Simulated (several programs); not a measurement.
## What each method gives for SnS2 (2H monolayer)

A free-standing 2H monolayer of SnS2, relaxed with r2SCAN in the unnamed code, was computed with several methods. The sheet's in-plane cell has a = 3.582 Å, b = 3.582 Å (γ = 120.0°), and its outermost atoms lie 3.20 Å apart along the normal. Sn is surrounded by 6 S at 2.62 Å; S is surrounded by 3 Sn at 2.62 Å. (Calculated; spin-unpolarised; the phase may be known or hypothetical.)

```
Sn S
1.0
     3.58238    0.00000    0.00000
    -1.79119    3.10243    0.00000
     0.00000    0.00000   30.12671
Sn S
1 2
Cartesian
  0.0000 2.0683 9.0000
  1.7912 1.0341 10.6005
  1.7912 1.0341 7.3995
```
Periodic in the plane only; c spans the vacuum.

Gaps and times are for a single point on this cell. Times are rough, from shared hosts (AMD EPYC 7R13 Processor; Arm Neoverse V1; NVIDIA H100 80GB HBM3), and each method has its own mesh and cell size. PM6 (MOPAC), PM7 (MOPAC), GFN1-xTB (tblite), GFN2-xTB (tblite) treat a cluster of cells at its zone centre, which samples few k points: where these miss a band edge, the gap comes out too large for that reason alone. Gaps from k meshes are read at a limited set of points (mesh, symmetry points, PBE's band edges), so each method's own least gap may be somewhat smaller. xTB and the PM methods were fitted mostly to molecules, and can miss a solid's gap by electronvolts. Minimal bases can be far off for gaps. Times of the plane-wave ladder aren't listed, since it ran on unlike processors and cards. GLLB-SC's gap includes the derivative discontinuity. d marks a direct gap, i an indirect one (no mark: not told apart), a dash a value that wasn't computed or didn't pass its checks.

```json
{"method": "GFN1-xTB (tblite)", "kind": "tight binding", "gap (eV)": "1.18", "atoms computed": "cluster", "processor time": "–"}
{"method": "GFN2-xTB (tblite)", "kind": "tight binding", "gap (eV)": "0.51", "atoms computed": "cluster", "processor time": "–"}
{"method": "PM7 (MOPAC)", "kind": "semi-empirical", "gap (eV)": "6.29", "atoms computed": "cluster", "processor time": "–"}
{"method": "PM6 (MOPAC)", "kind": "semi-empirical", "gap (eV)": "6.05", "atoms computed": "cluster", "processor time": "–"}
{"method": "light PBE (260 eV and a coarse mesh)", "kind": "light plane-wave", "gap (eV)": "0.82 i", "atoms computed": "3", "processor time": "4.4 s"}
{"method": "PBE/single zeta (GPAW)", "kind": "small basis", "gap (eV)": "0.96 i", "atoms computed": "3", "processor time": "–"}
{"method": "LDA", "kind": "semilocal", "gap (eV)": "0.66 i", "atoms computed": "3", "processor time": "–"}
{"method": "PBE", "kind": "semilocal", "gap (eV)": "0.83 i", "atoms computed": "3", "processor time": "–"}
{"method": "PBE+SOC", "kind": "semilocal", "gap (eV)": "0.80 i", "atoms computed": "3", "processor time": "–"}
{"method": "LC-ωPBE", "kind": "hybrid", "gap (eV)": "6.17 i", "atoms computed": "3", "processor time": "–"}
{"method": "PBE0", "kind": "hybrid", "gap (eV)": "2.28 i", "atoms computed": "3", "processor time": "–"}
{"method": "r2SCAN0", "kind": "hybrid", "gap (eV)": "2.45 i", "atoms computed": "3", "processor time": "–"}
{"method": "r2SCAN", "kind": "semilocal", "gap (eV)": "1.11 i", "atoms computed": "3", "processor time": "–"}
{"method": "HSE06", "kind": "hybrid", "gap (eV)": "1.58 i", "atoms computed": "3", "processor time": "–"}
{"method": "GLLB-SC (GPAW)", "kind": "model potential", "gap (eV)": "1.67", "atoms computed": "3", "processor time": "–"}
{"method": "HSE06+SOC", "kind": "hybrid", "gap (eV)": "1.54 i", "atoms computed": "3", "processor time": "–"}
```

Against HSE06 (1.58 eV) and with closed or daggered gaps left aside, the nearest gap at the points sampled is that of HSE06+SOC (-0.04 eV) and the farthest that of PM7 (MOPAC) (+4.71 eV). HSE06 is only a yardstick of convenience, and nearness to it can be luck.

Only the rows marked +SOC include spin-orbit coupling.
